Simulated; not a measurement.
# B: a trial structure relaxed

The task: take a trial cell of B to zero force and stress.

Computed with an electronic-structure code (DFT PBE, scalar-relativistic, plane waves, PAW, unless a step's input says otherwise).

2 further runs of the same task are left out: 1 that didn't finish, 1 set aside as unsound or not needed.

## Step 1: The structure to begin with

Symmetry: Pmmn, No. 59, orthorhombic system. The conventional cell has a = 2.596 Å, b = 3.169 Å, c = 2.167 Å, α = 90.00°, β = 90.00°, γ = 90.00°. Around B (site symmetry mm2) lie 6 B at 2.17 to 2.18 Å.

As a file:

```xyz
2
Lattice="2.5960 0.0000 0.0000 0.0000 3.1687 0.0000 0.0000 0.0000 2.1673" Properties=species:S:1:pos:R:3 pbc="T T T"
B     0.0000    0.0000    0.3677
B     1.2980    1.5843    1.7996
```

A structure generator made this guess: random cell by space group and Wyckoff sites (Pmmn, No. 59). The dimensions are guesses.

## Step 2: A first look at the guess

Contents of input.yaml:

```yaml
crystal:
  lattice:
    - [2.59599504, 0.0, 0.0]
    - [0.0, 3.1686765, 0.0]
    - [0.0, 0.0, 2.16728594]
  atoms:
    - { symbol: B, position: [0.0, 0.0, 0.16964043] }
    - { symbol: B, position: [0.5, 0.5, 0.83035957] }
basis:
  ecutwfc: 420
kpoints:
  mp_grid: { grid: [6, 6, 8] }
hamiltonian:
  xc: pbe
scf:
  occupations: { method: gaussian, width: 0.1 }
  lower_state_search: "off"
output:
  forces: true
  stress: true
  eigenvalues: true
```

Started as:

```bash
$ dft run input.yaml --threads 1 --pin off --max-ram 2560MiB --backend cpu --events-out ev --progress --plain --runs-dir out
```

The log of the run (excerpt; [...] marks lines left out):

```text
Warning: RAYON_NUM_THREADS=1 ignored (pool sized by the plan → 1); use --threads N
[...]
Pseudopotentials: kind: paw
Pseudopotential: B, paw, valence charge 3, recommended cutoff 420 eV (normal), B.paw
Functional definition: PBE
[...]
Crystal: 2 atoms, lattice volume = 17.828 Å³
Basis set: ecut = 420 eV, 353 PW (Γ), exchange–correlation on 36×48×30 points (8 copies of the dense FFT grid, shifted against one another)
Bands: 7, of which v1, the nominal top of the filled ones, is band 3 counted from 1 (2 counted from 0)
Symmetry: 8 space group operations
Space group: Pmmn (ITA 59), of the structure as read, at distance tolerance 2.6e-5 Å
k-points: 80 of 288
[...]
SCF iter   6: F=-308.289663 eV  HF=-308.289663 eV  |F-HF|=6.82e-13  |Δ(HF+E_count)|=  6.17e-11  Δρ=1.17e-7  dr2=9.17e-13  ethr=5.87e-12  ⟨swp⟩=1.6  Hψ=1757  notcnv=0
[...]
SCF converged after 6 iterations
Free energy (F): -308.289663 eV
[...]
E sigma→0 (E₀):  -308.288101 eV
Entropy (-TS):   -0.003125 eV (-1.562 meV/atom)
Fermi energy:    7.965969 eV
[...]
--- Forces (eV/Å), atoms counted from 1 ---
  atom   1  B     -0.00000000     0.00000000    -1.24135374
  atom   2  B      0.00000000     0.00000000     1.24135374
[...]
--- Stress (GPa, compression-positive) ---
      -27.096594       0.000000       0.000000
        0.000000     -51.201373       0.000000
        0.000000       0.000000     -62.069250
  P = ⅓ Tr σ = -46.7891 GPa (-467.891 kbar)
--- Band table (eV; the first three rows and the last of 80) ---
  k-point 0: bands = ["-6.1623", "4.2727", "8.2955", "9.1846", "16.5995", "17.7655", "17.8837"]
[...]
```

It took 1.4 s on 1 thread of Arm Neoverse N1, shared host; peak memory 0.24 GiB.

From the probe: pressure -46.8 GPa, largest force 1.24 eV/Å, gap on this mesh none (metal). A cheap, loose relaxation comes first.

## Step 3: A loose first relaxation

input.yaml, as its differences from that of step 2:

```diff
@@ -21 +21,6 @@
   eigenvalues: true
+relax:
+  adjacent_minimum: "off"
+  f_tol: 0.04
+  max_steps: 70
+  cell: { stress_tol: 0.4 }
```

Started as:

```bash
$ dft run input.yaml --threads 1 --pin off --max-ram 2560MiB --backend cpu --events-out ev --progress --plain --runs-dir out
```

The log of the run:

```text
Warning: RAYON_NUM_THREADS=1 ignored (pool sized by the plan → 1); use --threads N
Engine: dft, aarch64-unknown-linux-gnu
[... 3 set-up lines as earlier in the session ...]
  parameter kappa = 0.804
  parameter beta = 0.06672455060314922
  exchange = pbe_x(kappa = kappa, mu = beta*pi^2/3)
  correlation = pbe_c(beta = beta)
Crystal: 2 atoms, lattice volume = 17.828 Å³
Basis set: ecut = 420 eV, 353 PW (Γ), exchange–correlation on 36×48×30 points (8 copies of the dense FFT grid, shifted against one another)
Bands: 7, of which v1, the nominal top of the filled ones, is band 3 counted from 1 (2 counted from 0)
[... 2 set-up lines as earlier in the session ...]
k-points: 80 of 288
Non-local potential: B, projectors of the file, l = 0: 2, l = 1: 2, l = 2: 1
PAW form: soft (Blöchl's): semilocal exchange-correlation on the pseudo side does not see the compensation charge
PAW one-centre angular grid: B, 110 points (default); XC on 64 Gauss nodes
Initial density: superposition of atomic densities (neutral atoms: chi_scale 0, normalization atom), corrected by the library's trained network
Initial wavefunctions: pseudopotential atomic-orbital guess
Functional: x = pbe(κ = 0.804, μ = 0.2195149727645171), c = pbe(β = 0.06672455060314922)
SCF iter   1: F=—  HF=-308.289670 eV  |F-HF|=—  |Δ(HF+E_count)|=         —  Δρ=3.66e-3  dr2=1.30e-3  ethr=1.77e-3  ⟨swp⟩=4.2  Hψ=3777  notcnv=0
preconditioner: auto → none  [metal: Δε(μ)=0.092 eV  Ē_g=11.088 eV  σ=0.100 eV  W_gap=0.44  n_scr=2 (ndim 8)  ℏωp=21.5 eV  f_vac=0.000  D(μ)=0.62/eV (n_scr^D=4)  sad-step TF]
SCF iter   2: F=—  HF=-308.289620 eV  |F-HF|=—  |Δ(HF+E_count)|=   5.00e-5  Δρ=2.20e-3  dr2=4.82e-4  ethr=2.16e-5  ⟨swp⟩=1.0  Hψ=1200  notcnv=0
SCF iter   3: F=—  HF=-308.289659 eV  |F-HF|=—  |Δ(HF+E_count)|=   3.90e-5  Δρ=8.70e-5  dr2=5.16e-7  ethr=8.03e-6  ⟨swp⟩=1.0  Hψ=541  notcnv=0
SCF iter   4: F=—  HF=-308.289663 eV  |F-HF|=—  |Δ(HF+E_count)|=   3.51e-6  Δρ=1.19e-5  dr2=1.04e-8  ethr=8.60e-9  ⟨swp⟩=2.3  Hψ=777  notcnv=0
iter 5 did not close the SCF: its close was put off for the readings that it lacked (scf_convergence_deferred on its scf_iter line)
SCF iter   5: F=-308.289663 eV  HF=-308.289663 eV  |F-HF|=3.51e-11  |Δ(HF+E_count)|=   1.20e-8  Δρ=1.94e-6  dr2=3.53e-10  ethr=1.73e-10  ⟨swp⟩=1.6  Hψ=642  notcnv=0
SCF iter   6: F=-308.289663 eV  HF=-308.289663 eV  |F-HF|=5.68e-13  |Δ(HF+E_count)|=  3.87e-11  Δρ=1.17e-7  dr2=9.23e-13  ethr=5.89e-12  ⟨swp⟩=1.7  Hψ=1757  notcnv=0
SCF 1 converged in 6 iterations: F = -308.289663 eV  dr2 = 9.23e-13
relax step   1: F+E_penalty+E_count = -308.28966293 eV  Δ(F+E_penalty+E_count) = +0.000e0 eV  max|allowed force component| = 1.241e0 eV/Å  Δτ_max = 0.0000 Å  P = -46.789 GPa  Ω = 17.828 Å³  (6 SCF iters, dr2 threshold 1.00e-7 eV, accepted)
Crystal: 2 atoms, lattice volume = 15.985 Å³
Basis set: ecut = 420 eV, 317 PW (Γ), exchange–correlation on 36×48×30 points (8 copies of the dense FFT grid, shifted against one another)
Initial density: handed on by an earlier stage of this run
Initial wavefunctions: those handed on with the density
iter 1 solved again at ethr=9.72e-5 eV; its pass at ethr=3.10e-3 eV (dr2=5.83e-3 eV) is discarded
SCF iter   1: F=—  HF=-308.968947 eV  |F-HF|=—  |Δ(HF+E_count)|=         —  Δρ=6.99e-3  dr2=5.97e-3  ethr=9.72e-5  ⟨swp⟩=1.0  Hψ=5110  notcnv=0
preconditioner: auto → none  [metal: Δε(μ)=0.076 eV  Ē_g=12.251 eV  σ=0.100 eV  W_gap=0.40  n_scr=2 (ndim 8)  ℏωp=22.7 eV  f_vac=0.000  D(μ)=0.67/eV (n_scr^D=4)]
SCF iter   2: F=—  HF=-308.967172 eV  |F-HF|=—  |Δ(HF+E_count)|=   1.77e-3  Δρ=3.03e-3  dr2=1.04e-3  ethr=9.72e-5  ⟨swp⟩=1.0  Hψ=560  notcnv=0
SCF iter   3: F=—  HF=-308.966856 eV  |F-HF|=—  |Δ(HF+E_count)|=   3.16e-4  Δρ=2.17e-4  dr2=3.10e-6  ethr=1.74e-5  ⟨swp⟩=2.0  Hψ=766  notcnv=0
SCF iter   4: F=—  HF=-308.966861 eV  |F-HF|=—  |Δ(HF+E_count)|=   4.72e-6  Δρ=1.58e-5  dr2=2.14e-8  ethr=3.33e-9  ⟨swp⟩=5.5  Hψ=3235  notcnv=0
SCF iter   5: F=-308.966861 eV  HF=-308.966861 eV  |F-HF|=3.71e-11  |Δ(HF+E_count)|=   1.75e-9  Δρ=7.51e-7  dr2=4.15e-11  ethr=3.57e-10  ⟨swp⟩=1.0  Hψ=1601  notcnv=0
SCF 2 converged in 5 iterations: F = -308.966861 eV  dr2 = 4.15e-11
relax step   2: F+E_penalty+E_count = -308.96686055 eV  Δ(F+E_penalty+E_count) = -6.772e-1 eV  max|allowed force component| = 1.130e0 eV/Å  Δτ_max = 0.0475 Å  P = -39.976 GPa  Ω = 15.985 Å³  energy of the carried Pulay correction = +2.578e-3 eV  (5 SCF iters, dr2 threshold 2.00e-7 eV, accepted)
Crystal: 2 atoms, lattice volume = 14.057 Å³
Basis set: ecut = 420 eV, 267 PW (Γ), exchange–correlation on 36×48×30 points (8 copies of the dense FFT grid, shifted against one another)
iter 1 solved again at ethr=1.47e-4 eV; its pass at ethr=3.10e-3 eV (dr2=8.83e-3 eV) is discarded
SCF iter   1: F=—  HF=-309.504969 eV  |F-HF|=—  |Δ(HF+E_count)|=         —  Δρ=9.80e-3  dr2=9.08e-3  ethr=1.47e-4  ⟨swp⟩=1.0  Hψ=5226  notcnv=0
preconditioner: auto → none  [insulator: Δε(μ)=0.186 eV  Ē_g=13.730 eV  σ=0.100 eV  W_gap=0.59  n_scr=2 (ndim 8)  ℏωp=24.3 eV  f_vac=0.000  D(μ)=0.74/eV (n_scr^D=4)  ε∞_Penn≈4.1]
SCF iter   2: F=—  HF=-309.502548 eV  |F-HF|=—  |Δ(HF+E_count)|=   2.42e-3  Δρ=4.41e-3  dr2=1.71e-3  ethr=1.47e-4  ⟨swp⟩=1.0  Hψ=560  notcnv=0
SCF iter   3: F=—  HF=-309.502119 eV  |F-HF|=—  |Δ(HF+E_count)|=   4.29e-4  Δρ=2.71e-4  dr2=3.76e-6  ethr=2.86e-5  ⟨swp⟩=2.0  Hψ=755  notcnv=0
SCF iter   4: F=—  HF=-309.502124 eV  |F-HF|=—  |Δ(HF+E_count)|=   5.01e-6  Δρ=1.87e-5  dr2=2.84e-8  ethr=3.33e-9  ⟨swp⟩=6.1  Hψ=3414  notcnv=0
SCF iter   5: F=-309.502124 eV  HF=-309.502124 eV  |F-HF|=3.50e-11  |Δ(HF+E_count)|=   1.02e-8  Δρ=8.36e-7  dr2=3.19e-11  ethr=4.73e-10  ⟨swp⟩=1.8  Hψ=1719  notcnv=0
SCF 3 converged in 5 iterations: F = -309.502124 eV  dr2 = 3.19e-11
relax step   3: F+E_penalty+E_count = -309.50212434 eV  Δ(F+E_penalty+E_count) = -5.353e-1 eV  max|allowed force component| = 6.864e-1 eV/Å  Δτ_max = 0.0724 Å  P = -20.636 GPa  Ω = 14.057 Å³  energy of the carried Pulay correction = +5.595e-3 eV  (5 SCF iters, dr2 threshold 2.00e-7 eV, accepted)
[... from here on, the SCF cycles and remarks between the steps are left out ...]
relax step   4: F+E_penalty+E_count = -309.63372936 eV  Δ(F+E_penalty+E_count) = -1.316e-1 eV  max|allowed force component| = 1.545e-1 eV/Å  Δτ_max = 0.0682 Å  P = +3.294 GPa  Ω = 12.848 Å³  energy of the carried Pulay correction = +7.683e-3 eV  (5 SCF iters, dr2 threshold 2.00e-7 eV, accepted)
relax step   5: F+E_penalty+E_count = -309.61527900 eV  Δ(F+E_penalty+E_count) = +1.845e-2 eV  max|allowed force component| = 2.059e-1 eV/Å  Δτ_max = 0.0985 Å  P = +3.007 GPa  Ω = 12.974 Å³  energy of the carried Pulay correction = +7.457e-3 eV  (5 SCF iters, dr2 threshold 2.00e-7 eV, rejected (line search))
relax step   6: F+E_penalty+E_count = -309.64381792 eV  Δ(F+E_penalty+E_count) = -1.009e-2 eV  max|allowed force component| = 1.188e-1 eV/Å  Δτ_max = 0.0598 Å  P = +2.855 GPa  Ω = 12.972 Å³  energy of the carried Pulay correction = +7.462e-3 eV  (6 SCF iters, accepted)
relax step   7: F+E_penalty+E_count = -309.66255142 eV  Δ(F+E_penalty+E_count) = -1.873e-2 eV  max|allowed force component| = 2.186e-1 eV/Å  Δτ_max = 0.0325 Å  P = +0.186 GPa  Ω = 13.172 Å³  energy of the carried Pulay correction = +7.107e-3 eV  (5 SCF iters, dr2 threshold 2.00e-7 eV, accepted)
relax step   8: F+E_penalty+E_count = -309.76985957 eV  Δ(F+E_penalty+E_count) = -1.073e-1 eV  max|allowed force component| = 1.216e-2 eV/Å  Δτ_max = 0.0901 Å  P = -3.858 GPa  Ω = 13.266 Å³  energy of the carried Pulay correction = +6.943e-3 eV  (5 SCF iters, dr2 threshold 2.00e-7 eV, accepted)
relax step   9: F+E_penalty+E_count = -309.80729501 eV  Δ(F+E_penalty+E_count) = -3.744e-2 eV  max|allowed force component| = 2.306e-1 eV/Å  Δτ_max = 0.0482 Å  P = -0.589 GPa  Ω = 12.966 Å³  energy of the carried Pulay correction = +7.471e-3 eV  (5 SCF iters, dr2 threshold 2.00e-7 eV, accepted)
relax step  10: F+E_penalty+E_count = -309.82116388 eV  Δ(F+E_penalty+E_count) = -1.387e-2 eV  max|allowed force component| = 4.770e-2 eV/Å  Δτ_max = 0.0400 Å  P = +1.858 GPa  Ω = 12.893 Å³  energy of the carried Pulay correction = +7.602e-3 eV  (4 SCF iters, dr2 threshold 2.00e-7 eV, accepted)
relax step  11: F+E_penalty+E_count = -309.83001275 eV  Δ(F+E_penalty+E_count) = -8.849e-3 eV  max|allowed force component| = 1.039e-2 eV/Å  Δτ_max = 0.0084 Å  P = +1.772 GPa  Ω = 12.937 Å³  energy of the carried Pulay correction = +7.523e-3 eV  (4 SCF iters, dr2 threshold 2.00e-7 eV, accepted)
relax step  12: F+E_penalty+E_count = -309.83263049 eV  Δ(F+E_penalty+E_count) = -2.618e-3 eV  max|allowed force component| = 4.323e-2 eV/Å  Δτ_max = 0.0165 Å  P = -1.173 GPa  Ω = 13.234 Å³  energy of the carried Pulay correction = +6.999e-3 eV  (5 SCF iters, dr2 threshold 2.00e-7 eV, accepted)
relax step  13: F+E_penalty+E_count = -309.81966293 eV  Δ(F+E_penalty+E_count) = +1.297e-2 eV  max|allowed force component| = 1.242e-2 eV/Å  Δτ_max = 0.0090 Å  P = +2.789 GPa  Ω = 13.133 Å³  energy of the carried Pulay correction = +7.176e-3 eV  (4 SCF iters, dr2 threshold 2.00e-7 eV, rejected (line search))
relax step  14: F+E_penalty+E_count = -309.83415937 eV  Δ(F+E_penalty+E_count) = -1.529e-3 eV  max|allowed force component| = 1.824e-2 eV/Å  Δτ_max = 0.0072 Å  P = +1.246 GPa  Ω = 13.147 Å³  energy of the carried Pulay correction = +7.152e-3 eV  (5 SCF iters, accepted)
relax step  15: F+E_penalty+E_count = -309.83360223 eV  Δ(F+E_penalty+E_count) = +5.571e-4 eV  max|allowed force component| = 3.393e-3 eV/Å  Δτ_max = 0.0053 Å  P = +0.258 GPa  Ω = 13.193 Å³  energy of the carried Pulay correction = +7.070e-3 eV  (3 SCF iters, dr2 threshold 2.00e-7 eV, rejected (line search))
relax step  16: F+E_penalty+E_count = -309.83465436 eV  Δ(F+E_penalty+E_count) = -4.950e-4 eV  max|allowed force component| = 9.526e-3 eV/Å  Δτ_max = 0.0032 Å  P = +0.170 GPa  Ω = 13.214 Å³  energy of the carried Pulay correction = +7.033e-3 eV  (5 SCF iters, accepted)
relax step  17: F+E_penalty+E_count = -309.83467510 eV  Δ(F+E_penalty+E_count) = -2.074e-5 eV  max|allowed force component| = 4.816e-3 eV/Å  Δτ_max = 0.0016 Å  P = -0.184 GPa  Ω = 13.220 Å³  energy of the carried Pulay correction = +7.023e-3 eV  (3 SCF iters, dr2 threshold 2.00e-7 eV, accepted)
relax step  18: F+E_penalty+E_count = -309.83472740 eV  Δ(F+E_penalty+E_count) = -5.231e-5 eV  max|allowed force component| = 9.117e-4 eV/Å  Δτ_max = 0.0013 Å  P = +0.046 GPa  Ω = 13.215 Å³  energy of the carried Pulay correction = +7.032e-3 eV  (3 SCF iters, dr2 threshold 2.00e-7 eV, accepted)
Basis set: ecut = 420 eV, 253 PW (Γ), exchange–correlation on 30×40×30 points (8 copies of the dense FFT grid, shifted against one another)
Initial wavefunctions: pseudopotential atomic-orbital guess (no wavefunctions were taken with the density)
iter 1 solved again at ethr=4.00e-8 eV; its pass at ethr=3.10e-3 eV (dr2=2.40e-6 eV) is discarded
SCF iter   1: F=—  HF=-309.832018 eV  |F-HF|=—  |Δ(HF+E_count)|=         —  Δρ=4.18e-4  dr2=2.26e-6  ethr=4.00e-8  ⟨swp⟩=2.7  Hψ=5466  notcnv=0
preconditioner: auto → none  [metal: Δε(μ)=0.057 eV  Ē_g=14.797 eV  σ=0.100 eV  W_gap=0.31  n_scr=2 (ndim 8)  ℏωp=25.0 eV  f_vac=0.000  D(μ)=0.56/eV (n_scr^D=2)]
SCF iter   2: F=—  HF=-309.832031 eV  |F-HF|=—  |Δ(HF+E_count)|=   1.28e-5  Δρ=2.13e-4  dr2=5.84e-7  ethr=3.76e-8  ⟨swp⟩=2.0  Hψ=787  notcnv=0
SCF iter   3: F=—  HF=-309.832035 eV  |F-HF|=—  |Δ(HF+E_count)|=   4.40e-6  Δρ=3.40e-6  dr2=4.95e-10  ethr=2.13e-11  ⟨swp⟩=3.2  Hψ=2112  notcnv=0
SCF iter   4: F=-309.832035 eV  HF=-309.832035 eV  |F-HF|=1.88e-12  |Δ(HF+E_count)|=  2.80e-10  Δρ=2.55e-7  dr2=2.50e-12  ethr=8.25e-12  ⟨swp⟩=1.8  Hψ=1740  notcnv=0
SCF 19 converged in 4 iterations: F = -309.832035 eV  dr2 = 2.50e-12
relax step  19: F+E_penalty+E_count = -309.83203492 eV  Δ(F+E_penalty+E_count) = +2.692e-3 eV  max|allowed force component| = 9.231e-4 eV/Å  Δτ_max = 0.0000 Å  P = -0.195 GPa  Ω = 13.215 Å³  stress off target by 2.44e-1 GPa  SCF on the basis re-selected at this cell (its energy is not comparable with the rows above)  (4 SCF iters)
basis re-selected at this cell: Δ(F+E_penalty+E_count) = +2.692e-3 eV, ΔP = -0.241 GPa vs the last step (what re-selecting the basis moved, of the pressure what is left beyond the Pulay correction that the steps carried, after the strain that the cell walked since its last selection, with what the two solves' SCF thresholds leave and, on support functions, any second-order correction that the steps lacked; it is no measure of the basis error at this ecutwfc). The dense FFT grid was sized anew with the basis: this SCF ran on 15×20×15 points, the steps before it on 18×24×15, so part of this shift can come from that change (see relax.cell in the input reference). This SCF's stress stands 2.44e-1 GPa from its target on what of the cell is left free (relax.cell.stress_tol is 4.00e-1 GPa) and its largest allowed force component is 9.23e-4 eV/Å (relax.f_tol is 4.00e-2 eV/Å): within both
SCF converged after 4 iterations
Free energy (F): -309.832035 eV
Harris-Foulkes:  -309.832035 eV  (|F-HF|=1.88e-12)
Internal energy: -309.829219 eV  (E = F + TS)
E sigma→0 (E₀):  -309.830627 eV
Entropy (-TS):   -0.002816 eV (-1.408 meV/atom)
Fermi energy:    11.249564 eV
--- Per-component energies (eV) ---
  E_band       = 27.588701
  E_kinetic    = 95.149682
  E_local      = -16.083288  (includes V_loc(G=0)·N_el)
  E_nonlocal   = 23.891446
  E_hartree    = 2.871942
  E_xc         = -63.962806
  E_vxc        = -75.971085  (∫ρ·V_xc dr)
  E_paw        = -156.979781  (= ΣΔE_a)
  E_vpaw       = -5.141929  (= ΣTr[D̂ρ^β])
  E_aug_tail   = -0.000006  (compensation charges beyond the density's cutoff)
  E_ewald      = -194.716408
  E_smearing   = -0.002816  (= −TS)
  E_closure    = -0.000000  (closes the sum)
  Σ components = -309.832035   (vs F -309.832035, Δ=0.00e0)
--- Forces (eV/Å), atoms counted from 1 ---
  atom   1  B      0.00000000     0.00000000    -0.00092310
  atom   2  B     -0.00000000    -0.00000000     0.00092310
  max |Σ_I F_I| component: 3.25e-19 eV/Å
--- Stress (GPa, compression-positive) ---
       -0.236940      -0.000000       0.000000
       -0.000000      -0.104017       0.000000
        0.000000       0.000000      -0.244210
  P = ⅓ Tr σ = -0.1951 GPa (-1.951 kbar)
--- Band table (eV; the first three rows and the last of 80) ---
  k-point 0: bands = ["-5.3361", "5.5624", "12.9476", "16.4252", "18.1008", "27.3621", "27.6479"]
  k-point 1: bands = ["-4.9037", "5.9375", "13.1805", "15.0020", "16.7388", "25.2155", "27.8821"]
  k-point 2: bands = ["-3.6074", "6.9728", "10.0256", "13.8098", "17.5809", "23.0034", "28.4895"]
  k-point 79: bands = ["6.6363", "6.6363", "10.6645", "10.6645", "14.3225", "14.3225", "18.8887"]
--- Relaxed structure (18 steps of the walk, 15 accepted, 1 SCFs on fresh bases) ---
  F+E_penalty+E_count = -309.83203492 eV   max|allowed force component| = 9.231e-4 eV/Å   (the final SCF, on the basis selected at the relaxed cell)
  cell:  # Å, volume = 13.2149 Å³
    - [2.144809250227574, 2.009560033219346e-33, -4.153138759902329e-32]
    - [2.452872811575696e-33, 2.9189809614922915, -2.9434473738908355e-32]
    - [-3.5951730708751e-32, -2.0132355286390172e-32, 2.1107866537951803]
  atoms:
    - { symbol: B, position: [-2.6937723002603234e-35, 1.6704779438076223e-52, 0.0001473823550795198] }
    - { symbol: B, position: [0.5, 0.5, 0.9998526176449203] }
```

Wall time 29 s (1 thread of Arm Neoverse N1, shared host); peak memory 0.26 GiB.

Relaxation path:

| step | E - E(step 1) (eV/cell) | largest force component (eV/Å) | pressure (GPa) | volume (Å³) |
| --- | --- | --- | --- | --- |
| 1 | 0.0000 | 1.2414 | -46.79 | 17.83 |
| 2 | -0.6772 | 1.1295 | -39.98 | 15.98 |
| 3 | -1.2125 | 0.6864 | -20.64 | 14.06 |
| 4 | -1.3441 | 0.1545 | 3.29 | 12.85 |
| 5 | -1.3256 | 0.2059 | 3.01 | 12.97 |
| 6 | -1.3542 | 0.1188 | 2.86 | 12.97 |
| 7 | -1.3729 | 0.2186 | 0.19 | 13.17 |
| 8 | -1.4802 | 0.0122 | -3.86 | 13.27 |
| 9 | -1.5176 | 0.2306 | -0.59 | 12.97 |
| 10 | -1.5315 | 0.0477 | 1.86 | 12.89 |
| 11 | -1.5403 | 0.0104 | 1.77 | 12.94 |
| 12 | -1.5430 | 0.0432 | -1.17 | 13.23 |
| 13 | -1.5300 | 0.0124 | 2.79 | 13.13 |
| 14 | -1.5445 | 0.0182 | 1.25 | 13.15 |
| 15 | -1.5439 | 0.0034 | 0.26 | 13.19 |
| 16 | -1.5450 | 0.0095 | 0.17 | 13.21 |
| 17 | -1.5450 | 0.0048 | -0.18 | 13.22 |
| 18 | -1.5451 | 0.0009 | 0.05 | 13.21 |
| 19 | -1.5424 | 0.0009 | -0.20 | 13.21 |

Step 1 is the start. Step 19 repeats the geometry before it on a plane-wave basis chosen anew for that cell, so its energy need not be comparable with the rows above. Steps 5, 13, 15 were tried and not accepted.

|  | before | after | change |
| --- | --- | --- | --- |
| a (Å) | 2.596 | 2.145 | -17.4 % |
| b (Å) | 3.169 | 2.919 | -7.9 % |
| c (Å) | 2.167 | 2.111 | -2.6 % |
| volume (Å³/atom) | 8.91 | 6.61 | -25.9 % |
| shortest distance (Å) | 2.167 | 1.811 | -16.4 % |
| space group (0.01 Å) | Pmmn | Cmmm | changed |

The run keeps the 8 symmetry operations of the start, so it could not have lowered the symmetry.

(Part 1 of 4 ends here.)
